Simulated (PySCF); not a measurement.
# C5H7N2+: runs on many settings, part 2 of 2

PySCF 2.14.0. Atoms count from 0.

## Step 6: Spin-spin couplings: LC-wPBE/6-31G-J

What the job is given:

```
{"job": {"kind": "j", "xc": "LC-wPBE", "basis": "6-31G-J", "scf": {"conv": 1e-07}}, "charge": 1, "multiplicity": 1}
C      1.927510    -0.038638     0.066711
N      0.485876     0.001427     0.024263
C     -0.170588     1.163685     0.044726
C     -1.561530     1.160119    -0.013567
N     -2.252114     0.040882    -0.087583
C     -1.590552    -1.100564    -0.105132
C     -0.203040    -1.143649    -0.049975
H      2.263695    -0.730800     0.839588
H      2.318403    -0.386342    -0.892125
H      2.334564     0.949043     0.272814
H      0.399379     2.078928     0.106813
H     -2.123755     2.083550     0.000400
H     -2.177986    -2.006231    -0.164684
H      0.349461    -2.071882    -0.064416
```

Method: LC-wPBE/6-31G-J indirect spin-spin coupling, non-relativistic, gas phase.

Output:

```text
final grid: 115632 points
cycle   1  E = -303.6249810252  dE =  2.178e+00  |g| = 5.742e-01  |ddm| = 3.746e+00
cycle   2  E = -303.6508057269  dE = -2.582e-02  |g| = 5.849e-01  |ddm| = 1.423e+00
cycle   3  E = -303.7227845021  dE = -7.198e-02  |g| = 7.845e-02  |ddm| = 5.722e-01
cycle   4  E = -303.7242948813  dE = -1.510e-03  |g| = 2.528e-02  |ddm| = 1.140e-01
cycle   5  E = -303.7244706539  dE = -1.758e-04  |g| = 3.623e-03  |ddm| = 4.709e-02
cycle   6  E = -303.7244757796  dE = -5.126e-06  |g| = 2.815e-03  |ddm| = 1.024e-02
cycle   7  E = -303.7244776513  dE = -1.872e-06  |g| = 5.719e-04  |ddm| = 4.487e-03
cycle   8  E = -303.7244778366  dE = -1.853e-07  |g| = 1.320e-04  |ddm| = 1.928e-03
cycle   9  E = -303.7244778363  dE =  2.524e-10  |g| = 7.610e-05  |ddm| = 3.358e-04
converged SCF energy = -303.7244778363

Indirect spin-spin couplings (Hz)
  i      j    bonds     total        FC       PSO       DSO        SD
  0 C    1 N    1     -7.874    -7.132    -0.029    -0.112    -0.602
  0 C    2 C    2      1.802     2.280    -0.444    -0.034         -
  0 C    3 C    3      1.868     1.941     0.014    -0.087         -
  0 C    5 C    3      1.810     1.808     0.089    -0.087         -
  0 C    6 C    2      1.630     2.033    -0.375    -0.028         -
  0 C    7 H    1    137.401   136.050     0.572     0.779         -
  0 C    8 H    1    136.560   135.216     0.570     0.774         -
  0 C    9 H    1    137.795   136.421     0.586     0.788         -
  0 C   10 H    3      4.780     4.809    -0.066     0.038         -
  0 C   13 H    3      4.616     4.608    -0.059     0.067         -
  1 N    2 C    1    -13.229   -16.919     5.166    -0.131    -1.345
  1 N    3 C    2      2.747     1.552    -0.011    -0.005     1.211
  1 N    4 N    3      2.899     1.204     0.455    -0.001     1.240
  1 N    5 C    2      2.763     1.574    -0.005    -0.005     1.200
  1 N    6 C    1    -12.680   -16.294     5.092    -0.131    -1.346
  1 N    7 H    2      2.061     2.095    -0.031     0.010    -0.014
  1 N    8 H    2      2.659     2.735    -0.072     0.006    -0.010
  1 N    9 H    2      0.951     0.892     0.043     0.018    -0.002
  1 N   10 H    2     -1.206    -2.118     0.786     0.083     0.042
  1 N   11 H    3     -4.419    -4.648     0.008     0.193     0.028
  1 N   12 H    3     -4.420    -4.649     0.009     0.193     0.028
  1 N   13 H    2     -1.226    -2.127     0.776     0.079     0.045
  2 C    3 C    1     48.692    55.981    -7.565     0.277         -
  2 C    4 N    2      0.478     2.013    -1.975     0.010     0.430
  2 C    5 C    3     11.800    10.983     0.818    -0.001         -
  2 C    6 C    2     -3.313    -2.317    -0.965    -0.031         -
  2 C    7 H    3      5.016     5.430     0.006    -0.420         -
  2 C    8 H    3      3.446     3.802    -0.031    -0.325         -
  2 C    9 H    3      5.860     6.090    -0.387     0.158         -
  2 C   10 H    1    191.864   191.218    -0.422     1.068         -
  2 C   11 H    2     12.603    13.693    -0.815    -0.275         -
  2 C   12 H    4     -2.715    -2.507     0.277    -0.484         -
  2 C   13 H    3      4.890     5.575    -0.081    -0.604         -
  3 C    4 N    1      7.621     1.863     7.037    -0.103    -1.175
  3 C    5 C    2     -4.881    -4.962     0.122    -0.041         -
  3 C    6 C    3     11.879    11.040     0.839    -0.001         -
  3 C    7 H    4     -1.130    -0.880     0.079    -0.329         -
  3 C    8 H    4     -2.084    -1.851     0.068    -0.301         -
  3 C   10 H    2      3.124     4.443    -1.041    -0.279         -
  3 C   11 H    1    201.667   201.074    -0.405     0.999         -
  3 C   12 H    3     11.764    12.370     0.018    -0.623         -
  3 C   13 H    4     -1.593    -1.388     0.282    -0.486         -
  4 N    5 C    1      7.673     2.070     6.857    -0.104    -1.150
  4 N    6 C    2      0.644     2.075    -1.943     0.009     0.503
  4 N    7 H    5     -0.365    -0.547     0.030     0.119     0.033
  4 N    8 H    5     -0.607    -0.782     0.033     0.115     0.027
  4 N   10 H    3     -1.145    -1.125    -0.236     0.217    -0.002
  4 N   11 H    2    -10.710   -12.369     1.564     0.129    -0.033
  4 N   12 H    2    -10.679   -12.317     1.541     0.127    -0.030
  4 N   13 H    3     -1.174    -1.154    -0.232     0.217    -0.005
  5 C    6 C    1     49.677    57.134    -7.734     0.277         -
  5 C    7 H    4     -1.485    -1.330     0.087    -0.243         -
  5 C    8 H    4     -2.266    -2.094     0.078    -0.250         -
  5 C    9 H    4      0.914     1.175     0.107    -0.368         -
  5 C   10 H    4     -1.548    -1.345     0.283    -0.486         -
  5 C   11 H    3     11.847    12.452     0.018    -0.623         -
  5 C   12 H    1    201.551   200.955    -0.402     0.998         -
  5 C   13 H    2      3.060     4.408    -1.063    -0.285         -
  6 C    7 H    3      4.174     4.388    -0.256     0.042         -
  6 C    8 H    3      3.125     3.358    -0.179    -0.054         -
  6 C    9 H    3      8.234     8.734     0.034    -0.533         -
  6 C   10 H    3      4.787     5.477    -0.086    -0.603         -
  6 C   11 H    4     -2.775    -2.570     0.279    -0.484         -
  6 C   12 H    2     12.555    13.670    -0.836    -0.279         -
  6 C   13 H    1    190.909   190.237    -0.400     1.071         -
  7 H    8 H    2    -23.328   -22.047     1.078    -2.358         -
  7 H    9 H    2    -19.523   -18.023     0.943    -2.444         -
  7 H   10 H    4     -2.391    -1.525     0.487    -1.352         -
  7 H   11 H    5      0.215     1.057     0.504    -1.346         -
  7 H   12 H    5      0.275     0.856     0.366    -0.947         -
  7 H   13 H    4     -1.115    -1.714    -0.552     1.151         -
  8 H    9 H    2    -20.278   -18.843     0.981    -2.416         -
  8 H   10 H    4     -2.865    -2.239     0.322    -0.948         -
  8 H   11 H    5      0.558     1.344     0.466    -1.251         -
  8 H   12 H    5      0.591     1.224     0.385    -1.018         -
  8 H   13 H    4     -2.043    -2.251    -0.279     0.487         -
  9 H   10 H    4      0.476    -0.697    -0.909     2.082         -
  9 H   11 H    5     -0.414     0.102     0.350    -0.867         -
  9 H   12 H    5     -0.481     0.428     0.559    -1.468         -
  9 H   13 H    4     -1.019     0.134     0.677    -1.831         -
 10 H   11 H    3      5.517     5.822     0.108    -0.413         -
 10 H   12 H    5      0.667     1.947     0.724    -2.005         -
 10 H   13 H    4     -0.692     0.741     0.736    -2.169         -
 11 H   12 H    4     -3.266    -1.801     0.626    -2.091         -
 11 H   13 H    5      0.725     2.006     0.725    -2.006         -
 12 H   13 H    3      5.654     5.977     0.109    -0.433         -
```

Wall time 11 s (1 thread of AMD EPYC 9R45, shared host); peak memory 0.6 GiB.

Couplings of 1 Hz or more, nine at most for each number of bonds, with means over like pairs (isotopes 13C, 1H, 15N):

| pair | bonds | J (Hz) | Fermi contact (Hz) | dihedral (°) |
| --- | --- | --- | --- | --- |
| C3–H11 | 1 | 201.6 | 201.0 | – |
| C2–H10 | 1 | 191.4 | 190.7 | – |
| C0–H7 | 1 | 137.3 | 135.9 | – |
| C2–C3 | 1 | 49.2 | 56.6 | – |
| N1–C2 | 1 | -13.0 | -16.6 | – |
| C0–N1 | 1 | -7.9 | -7.1 | – |
| C3–N4 | 1 | 7.6 | 2.0 | – |
| H7–H8 | 2 | -21.0 | -19.6 | – |
| C2–H11 | 2 | 12.6 | 13.7 | – |
| N4–H11 | 2 | -10.7 | -12.3 | – |
| C3–C5 | 2 | -4.9 | -5.0 | – |
| C2–C6 | 2 | -3.3 | -2.3 | – |
| C3–H10 | 2 | 3.1 | 4.4 | – |
| N1–C3 | 2 | 2.8 | 1.6 | – |
| N1–H7 | 2 | 1.9 | 1.9 | – |
| C0–C2 | 2 | 1.7 | 2.2 | – |
| C2–C5 | 3 | 11.8 | 11.0 | – |
| C3–H12 | 3 | 11.8 | 12.4 | 180 |
| H10–H11 | 3 | 5.6 | 5.9 | 0 |
| C2–H7 | 3 | 5.0 | 5.3 | – |
| C2–H13 | 3 | 4.8 | 5.5 | -180 |
| C0–H10 | 3 | 4.7 | 4.7 | -1 |
| N1–H11 | 3 | -4.4 | -4.6 | -180 |
| N1–N4 | 3 | 2.9 | 1.2 | – |
| C0–C3 | 3 | 1.8 | 1.9 | 179 |
| H11–H12 | 4 | -3.3 | -1.8 | – |
| C2–H12 | 4 | -2.7 | -2.5 | – |
| C3–H13 | 4 | -1.6 | -1.4 | – |
| H7–H10 | 4 | -1.5 | -1.4 | – |
| C3–H7 | 4 | -1.0 | -0.8 | – |

The spin-dipole term was solved for some atoms only; pairs without it lack that part.

Quadrupole couplings from the field gradients of the same density:

| atom | isotope | eQq/h (MHz) | η |
| --- | --- | --- | --- |
| N4 | 14N | -6.644 | 0.49 |
| N1 | 14N | -0.605 | 0.39 |

Shifts (WP04/ANO-RCC-VDZP, unscaled) and these couplings together give the proton spectrum at 500 MHz below.

1H NMR δ 10.36 (d, J = 5.6 Hz, 2H), 8.55 (dq, J = 5.6, 1.5 Hz, 2H), 4.44 (t, J = 1.5 Hz, 3H). The letters are first-order; like nuclei with unlike couplings give more lines.

## Step 7: Comparing the runs: NMR shifts

Shifts (ppm) of some atoms, chosen among heavy atoms and hydrogens apart, means over like atoms, with basis size and wall time:

| run | C3 | C2 | C0 | H11 | H10 | N4 | N1 | functions | time |
| --- | --- | --- | --- | --- | --- | --- | --- | --- | --- |
| WP04/ANO-RCC-VDZP | 154.1 | 133.1 | 46.5 | 10.36 | 8.55 | 409.6 | 232.3 | 133 | 11 s |
| KT2/6-311G** | 147.2 | 127.0 | 47.6 | 9.97 | 8.17 | 389.8 | 230.5 | 168 | 15 s |

## Step 8: Summary of results

The summary covers parts 1 to 2.

| quantity | value |
| --- | --- |
| lowest singlet (PBE0/def2-SVPD) | 3.66 eV (338 nm), f = 0.002 |
| brightest single state of those computed | state 5, 7.33 eV, f = 0.543 |
| 13C shifts against TMS (WP04/ANO-RCC-VDZP, means over atoms taken as alike) | 154.1, 133.1, 46.5 ppm |
| 1H shifts against TMS (WP04/ANO-RCC-VDZP, means over atoms taken as alike) | 10.36, 8.55, 4.44 ppm |
| 15N shifts against NH3 (WP04/ANO-RCC-VDZP) | 409.6, 232.3 ppm |
| largest coupling of the table (LC-wPBE/6-31G-J) | 1J(C,H) C3–H11, 201.6 Hz |
| range of the shift of N4 | 389.8 to 409.6 ppm |
| property runs in this session | 5, of which 1 failed and 0 gave unsound results |

In words: Single values in the summary come from the first run of each kind that ended normally (PBE0/def2-SVPD; WP04/ANO-RCC-VDZP; LC-wPBE/6-31G-J), which need not be the best level. The first singlet state (HOMO→LUMO 0.99) lies at 3.66 eV and is weak; of the 25 states computed, the strongest absorption comes from state 5 at 7.33 eV. At WP04/ANO-RCC-VDZP: Shielding is most anisotropic at N4 (span 892 ppm, paramagnetic term -475 ppm). NICS(1)zz of -27 ppm above the planar ring from N1 marks a diatropic (aromatic) ring current. Of the pairs tabulated at LC-wPBE/6-31G-J, C3–H11 (mean over like pairs) couples most strongly (201.6 Hz; Fermi contact 201.0 Hz). Across the 2 runs the shift of N4 moves most, between 389.8 (KT2/6-311G**) and 409.6 ppm (WP04/ANO-RCC-VDZP).
